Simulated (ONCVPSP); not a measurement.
# Te: generating and testing an ONCV potential

Do these settings give a usable potential? It is generated, then checked for transferability, scattering, ghosts and hardness.

The numbers are computed with ONCVPSP 4.0.1.1 (patched build) (PBE, scalar-relativistic, spin-unpolarised reference atom).

### 1 Starting point

Typed settings, in words:

- element: tellurium (Te, Z = 52)
- type: optimised norm-conserving Vanderbilt (ONCV)
- frozen core: [Kr] 4d10
- valence charge: 6
- reference configuration: 5s2 5p4
- partial waves: 5s: rc 1.60 bohr, ncon 4, nbas 9, qcut 3.6 1/bohr, 2 projectors, debl 1 Ha; 5p: rc 2.30 bohr, ncon 4, nbas 7, qcut 4 1/bohr, 2 projectors, debl 3.7 Ha
- local potential: polynomial inside 1.05 bohr (lpopt 5, dvloc0 0 Ha)
- core correction: polynomial model core, fcfact 0.65

The outer shells as boxes (Hund's rule for the drawing; the calculation is spin-unpolarised):

```
[Kr] core
4d [↑↓][↑↓][↑↓][↑↓][↑↓]
5s [↑↓]
5p [↑↓][↑ ][↑ ]
```

The nodes and maxima of the atom's own shells, from an earlier all-electron run, set the scale for the radii.

All-electron outer shells of the reference configuration (PBE, scalar-relativistic, ld1.x):

```tsv
shell	level (eV)	outermost node (bohr)	outermost maximum (bohr)
4p	-114.41	0.38	0.74
4d	-41.65	0.36	0.81
5s	-15.11	0.91	1.80
5p	-5.95	1.00	2.17
```

### 2 Generating the potential

File Te.dat:

```
# ATOM AND REFERENCE CONFIGURATION
# atsym  z   nc   nv     iexc    psfile
  Te 52.00    9    2        4      upf
#
#   n    l    f
    1    0    2.00
    2    0    2.00
    2    1    6.00
    3    0    2.00
    3    1    6.00
    3    2   10.00
    4    0    2.00
    4    1    6.00
    4    2   10.00
    5    0    2.00
    5    1    4.00
#
# PSEUDOPOTENTIAL AND OPTIMIZATION
# lmax
    1
#
#   l,   rc,      ep,       ncon, nbas, qcut
    0    1.60    0.00    4    9    3.60
    1    2.30    0.00    4    7    4.00
#
# LOCAL POTENTIAL
# lloc, lpopt,  rc(5),   dvloc0
    4    5    1.05    0.00
#
# VANDERBILT-KLEINMAN-BYLANDER PROJECTORs
# l, nproj, debl
    0    2    1.00
    1    2    3.70
#
# MODEL CORE CHARGE
# icmod, fcfact, rcfact
    1    0.65    0.00
#
# LOG DERIVATIVE ANALYSIS
# epsh1, epsh2, depsh
   -2.00    5.00    0.02
#
# OUTPUT GRID
# rlmax, drl
    6.00    0.01
#
# TEST CONFIGURATIONS
# ncnf
    4
# nvcnf
#   n    l    f
    2
    5    0    2.00
    5    1    3.00
#
    2
    5    0    2.00
    5    1    2.00
#
    2
    5    0    2.00
    5    1    1.00
#
    2
    5    0    2.00
    5    1    0.00
#
```

Command:

```
$ oncvpsp.x < Te.dat > Te.out
```

Output in Te.out (without the consistency checks and plot data):

```text
ONCVPSP  (Optimized Norm-Conservinng Vanderbilt PSeudopotential)
scalar-relativistic version 4.0.1.1, modified

#   n    l    f        energy (Ha)
    1    0    2.00    -1.1623554E+03
    2    0    2.00    -1.7824669E+02
    2    1    6.00    -1.6000618E+02
    3    0    2.00    -3.5471808E+01
    3    1    6.00    -2.9543182E+01
    3    2   10.00    -2.0581524E+01
    4    0    2.00    -6.0411404E+00
    4    1    6.00    -4.2044566E+00
    4    2   10.00    -1.5307180E+00
    5    0    2.00    -5.5523108E-01
    5    1    4.00    -2.1877984E-01

Reference configufation results
  iterations    25
  all-electron total energy (Ha)   -6.79448158D+03

Begin loop to  construct optimized pseudo wave functions
and semi-local pseudopoentials for all angular momenta

   Wellstate for l =  0  n =  6
     eigenvalue =   0.4448
     asymptotic potential =   0.9448
     half-point radius =  4.3749

Calculating optimized projector #   1

 for l=   0

    Fraction of norm inside rc  0.251647
    Optimizing pswf for qcut=   3.61 a_B^-1,  ecut=   6.50 Ha
    Residual kinetic energy error=  2.83D-03 Ha

    Energy error per electron        Cutoff
         Ha          eV             Ha
         0.01000     0.27211        5.23
         0.00100     0.02721       10.71
         0.00010     0.00272       42.26
         0.00001     0.00027       93.30

Calculating optimized projector #   2

 for l=   0

    Fraction of norm inside rc  0.105143
    Optimizing pswf for qcut=   3.61 a_B^-1,  ecut=   6.50 Ha
    Residual kinetic energy error=  5.47D-03 Ha

    Energy error per electron        Cutoff
         Ha          eV             Ha
         0.01000     0.27211        5.52
         0.00100     0.02721       30.23
         0.00010     0.00272      110.36
         0.00001     0.00027      125.80

   Wellstate for l =  1  n =  8
     eigenvalue =   3.4812
     asymptotic potential =   3.9812
     half-point radius =  4.3444

Calculating optimized projector #   1

 for l=   1

    Fraction of norm inside rc  0.411138
    Optimizing pswf for qcut=   3.99 a_B^-1,  ecut=   7.97 Ha
    Residual kinetic energy error=  2.86D-04 Ha

    Energy error per electron        Cutoff
         Ha          eV             Ha
         0.01000     0.27211        2.31
         0.00100     0.02721        6.60
         0.00010     0.00272       13.55
         0.00001     0.00027       26.01

Calculating optimized projector #   2

 for l=   1

    Fraction of norm inside rc  0.125153
    Optimizing pswf for qcut=   3.99 a_B^-1,  ecut=   7.97 Ha
    Residual kinetic energy error=  1.74D-02 Ha

    Energy error per electron        Cutoff
         Ha          eV             Ha
         0.01000     0.27211        8.68
         0.00100     0.02721       24.64
         0.00010     0.00272       35.16
         0.00001     0.00027       39.78

Construct Vanderbilt / Kleinmman-Bylander projectors

B matrix Hermiticity error, ll=   0
   1   2    7.1520E-05

  Orthonormal projector coefficients  1.9614E+01  3.9014E+00

B matrix Hermiticity error, ll=   1
   1   2    1.7710E-04

  Orthonormal projector coefficients  9.4899E+00  1.0187E+00

Model core correction analysis
  based on d2Exc/dn_idn_j

d2excae - all-electron derivatives

   -1.934623D-02   -1.164307D-02
   -1.266622D-02   -8.227921D-03

d2excps - pseudofunction derivatives with no core correction

   -2.827272D-02   -1.552554D-02
   -1.665383D-02   -9.765338D-03

rms 2nd derivative error    5.315553E-03

Polynomial model core charge

d2excps - pseudofunction derivatives with core correction

   -1.951287D-02   -1.176933D-02
   -1.279247D-02   -8.240078D-03

rms 2nd derivative error    1.222675E-04

Pseudoatom total energy   -8.181064

Diagnostic tests using Vanderbilt-Kleinman-Bylander pseudopotentials
  1 or more projectors used as specified by nproj input data

   l    rcore       rmatch      e in        delta e   norm test  slope test

   0   1.6029055   1.6515731  -0.5552311  -0.0000007   1.0000558   1.0000323
   0   1.6029055   1.6515731   0.4447689   0.0000127   1.0002185   1.0002185

   1   2.3087916   2.3788915  -0.2187798  -0.0000009   0.9999977   1.0000084
   1   2.3087916   2.3788915   3.4812202   0.0000723   1.0001487   1.0001487

 Testing for bound ghosts
   n   l    E NL Schr. Eq   E Basis Diag.   E Cutoff

       0                       -4.867667    134.75  WARNING - GHOST(-)
   1   0       -0.555232       -0.547684    134.75

   2   1       -0.218781       -0.216308     41.48

 Testing for highly-localized positive-energy ghosts
       l    <radius>/rc     E Basis Diag.   E Cutoff

       1        0.313741        0.662470     41.48  WARNING - GHOST(+)

Test configuration 0

   n   l     f        eae           eps        diff
   1   0  2.0000-1162.35542702
   2   0  2.0000 -178.24669001
   2   1  6.0000 -160.00617970
   3   0  2.0000  -35.47180848
   3   1  6.0000  -29.54318162
   3   2 10.0000  -20.58152409
   4   0  2.0000   -6.04114043
   4   1  6.0000   -4.20445660
   4   2 10.0000   -1.53071796
   5   0  2.0000   -0.55523108   -0.55523175   -6.73D-07
   5   1  4.0000   -0.21877984   -0.21878074   -8.98D-07

    Total energies and differences
      AE_ref= -6.79448158D+03  AE_tst= -6.79448158D+03  dif=  0.00D+00
      PS_ref= -8.18106431D+00  PS_tst= -8.18106431D+00  dif=  8.88D-15
      PSP excitation error= -8.88D-15

Test configuration 1

   n   l     f        eae           eps        diff
   1   0  2.0000-1162.69189848
   2   0  2.0000 -178.58157394
   2   1  6.0000 -160.34125294
   3   0  2.0000  -35.80595409
   3   1  6.0000  -29.87734254
   3   2 10.0000  -20.91568308
   4   0  2.0000   -6.37386034
   4   1  6.0000   -4.53702394
   4   2 10.0000   -1.86233163
   5   0  2.0000   -0.86152193   -0.86197699   -4.55D-04
   5   1  3.0000   -0.50283714   -0.50308935   -2.52D-04

    Total energies and differences
      AE_ref= -6.79448158D+03  AE_tst= -6.79412405D+03  dif=  3.58D-01
      PS_ref= -8.18106431D+00  PS_tst= -7.82335365D+00  dif=  3.58D-01
      PSP excitation error= -1.79D-04

Test configuration 2

   n   l     f        eae           eps        diff
   1   0  2.0000-1163.08063762
   2   0  2.0000 -178.96723614
   2   1  6.0000 -160.72726474
   3   0  2.0000  -36.19016583
   3   1  6.0000  -30.26158127
   3   2 10.0000  -21.29992836
   4   0  2.0000   -6.75512185
   4   1  6.0000   -4.91791573
   4   2 10.0000   -2.24124864
   5   0  2.0000   -1.20225398   -1.20411063   -1.86D-03
   5   1  2.0000   -0.81967105   -0.82093697   -1.27D-03

    Total energies and differences
      AE_ref= -6.79448158D+03  AE_tst= -6.79346532D+03  dif=  1.02D+00
      PS_ref= -8.18106431D+00  PS_tst= -7.16377879D+00  dif=  1.02D+00
      PSP excitation error= -1.02D-03

Test configuration 3

   n   l     f        eae           eps        diff
   1   0  2.0000-1163.51337061
   2   0  2.0000 -179.39520717
   2   1  6.0000 -161.15576470
   3   0  2.0000  -36.61586663
   3   1  6.0000  -30.68732196
   3   2 10.0000  -21.72568818
   4   0  2.0000   -7.17609758
   4   1  6.0000   -5.33824560
   4   2 10.0000   -2.65840698
   5   0  2.0000   -1.56894548   -1.57379308   -4.85D-03
   5   1  1.0000   -1.16154976   -1.16529788   -3.75D-03

    Total energies and differences
      AE_ref= -6.79448158D+03  AE_tst= -6.79247682D+03  dif=  2.00D+00
      PS_ref= -8.18106431D+00  PS_tst= -6.17267440D+00  dif=  2.01D+00
      PSP excitation error= -3.63D-03

Test configuration 4

psatom: WARNING lschvkbb convergence error n,l,iter=   2   1  43
ea(ii),et,emin,emax -1.210896E+00 -1.240628E+00 -1.240628E+00 -1.240628E+00
run_config: WARNING for fully non-local PS atom, stg. 1
 WARNING no output for configuration 5
```

It took 4.5 s on 1 thread of Neoverse-N1, shared host.

Partial waves on a coarse radial grid (AE all-electron, PS pseudo):

```csv
r (bohr),5s AE,5s PS
0.115,-0.0948,0.0051
0.230,0.2603,0.0144
0.345,0.0682,0.0327
0.460,-0.2468,0.0638
0.575,-0.3949,0.1088
0.690,-0.3546,0.1671
0.805,-0.1954,0.2384
0.920,0.0116,0.3205
1.035,0.2185,0.4087
1.150,0.4000,0.4973
1.265,0.5458,0.5830
1.380,0.6545,0.6628
1.495,0.7289,0.7294
1.610,0.7741,0.7740
1.725,0.7951,0.7951
1.840,0.7970,0.7969
1.955,0.7840,0.7839
2.070,0.7599,0.7598
2.185,0.7278,0.7278
2.300,0.6903,0.6903
2.415,0.6495,0.6495
2.530,0.6070,0.6069
2.645,0.5639,0.5639
2.760,0.5214,0.5214
2.875,0.4800,0.4800
2.990,0.4403,0.4402
```

Densities times 4π (e/bohr³); a dash where the program caps the true core:

```csv
r (bohr),pseudo valence,true core,model core
0.115,0.006058,–,18.75
0.345,0.03948,–,18.34
0.575,0.1408,–,16.53
0.805,0.3251,–,12.95
1.035,0.5658,15.48,8.429
1.265,0.7894,5.303,4.353
1.495,0.9313,1.775,1.745
1.725,0.9174,0.6053,0.6053
1.955,0.7841,0.2126,0.2126
2.185,0.6104,0.07667,0.07667
2.415,0.4493,0.02825,0.02825
2.645,0.3201,0.01058,0.01058
2.875,0.2235,0.00402,0.00402
```

### 3 Transferability, from the output's test configurations

1 test gave no usable energy difference (5s2 5p0).

Excitation and ionisation energies from 5s2 5p4, with the error of the potential.

```tsv
valence configuration	charge	ΔE all-electron (eV)	error AE − PS (meV)
5s2 5p3	+1	9.729	-4.9
5s2 5p2	+2	27.654	-28
5s2 5p1	+3	54.552	-99
```

### 4 Scattering by logarithmic derivatives

Taken from the files of the generation run. The phase is arctan(r·R′/R) of the radial function R, unwrapped, with energies in Ha. A pole is an energy at which the radial function vanishes at the test radius. The pseudo phase is shifted by a multiple of π to meet the all-electron one at the reference energy. Levels narrower than the energy grid can be missing from the poles. The last column is the largest difference on the grid between −0.5 and +0.5 Ha.

```tsv
channel	radius (bohr)	reference (Ha)	poles AE	poles PS	window around the reference with phases within 0.05 rad (Ha)	largest difference near zero (rad)
s	1.62	-0.56	3.82	3.49	below 4.0	0.000
p	2.34	-0.22	1.06	0.64, 1.08	below 0.6	0.004
```

Phases (rad) along the scan:

```csv
E (Ha),p AE,p PS,s AE,s PS
-1.98,1.231,1.228,0.882,0.881
-1.62,1.157,1.154,0.700,0.699
-1.26,1.023,1.019,0.415,0.414
-0.90,0.718,0.713,0.002,0.002
-0.54,-0.101,-0.104,-0.450,-0.450
-0.18,-0.968,-0.968,-0.798,-0.798
0.18,-1.302,-1.304,-1.024,-1.024
0.54,-1.451,-1.464,-1.171,-1.171
0.90,-1.540,-4.673,-1.270,-1.270
1.26,-1.607,-4.745,-1.341,-1.341
1.62,-1.669,-4.809,-1.394,-1.395
1.98,-1.740,-4.880,-1.436,-1.438
2.34,-1.843,-4.984,-1.471,-1.474
2.70,-2.042,-5.183,-1.500,-1.505
3.06,-2.618,-5.760,-1.525,-1.535
3.42,-3.790,-6.931,-1.548,-1.565
3.78,-4.278,-7.420,-1.568,-1.599
4.14,-4.451,-7.593,-1.588,-1.649
4.50,-4.537,-7.679,-1.607,-1.755
4.86,-4.590,-7.733,-1.626,-2.543
```

### 5 Plane-wave cutoff and ghosts

From the same output: the cutoffs (Ha) at which the residual kinetic energy of the hardest occupied pseudo-wave falls to 1 and 0.1 mHa per electron are 11 Ha and 42 Ha.

The program's own ghost test: GHOST(-) flagged for s at -132.5 eV; GHOST(+) flagged for p at 18.0 eV.

Cutoff (Ha) at which the first wave of each channel reaches a given error (Ha per electron):

```csv
error,s,p
1.0e-02,5.2,2.3
3.2e-03,6.5,5.2
1.0e-03,10.7,6.6
3.2e-04,21.9,7.9
1.0e-04,42.3,13.6
3.2e-05,81.5,23.1
1.0e-05,93.3,26.0
```

### 6 Summary of results

```
                                                quantity                                   value
  cutoffs for 1 and 0.1 mHa per electron, occupied waves                         11 Ha and 42 Ha
                                            bound ghosts                         s at -132.46 eV
                                          GHOST(+) flags                              p at 18 eV
                            largest test error (AE − PS)  -99 meV, for 5s2 5p1 (1 test unsolved)
largest phase difference near zero energy, channels read                               0.004 rad
 rms error of d²Exc/dn², without and with the model core                       5.32 and 0.12 mHa
```

A bound ghost (s) makes it unfit for use: electrons can fall into a state that the atom doesn't have. By total energies transferability is fair where solved: the largest error is 99 meV on 54.6 eV, for 5s2 5p1. That test lies far up in energy; among those under 40 eV, nearer to bonding, the largest error is 28 meV. Of the tests 1 gave no usable energy difference, which is a warning in itself. It counts as soft on the atom at that tolerance, with 11 Ha needed at the looser tolerance. The tighter tolerance needs 42 Ha, and converged work needs a cutoff nearer that. At the looser tolerance the 5s wave is the slowest; 5p needs 7 Ha. Near zero energy the phases of the channels with partial waves agree within 0.004 rad. The program also flags highly localised states, GHOST(+) (p). All of this concerns the isolated atom, not yet a solid.
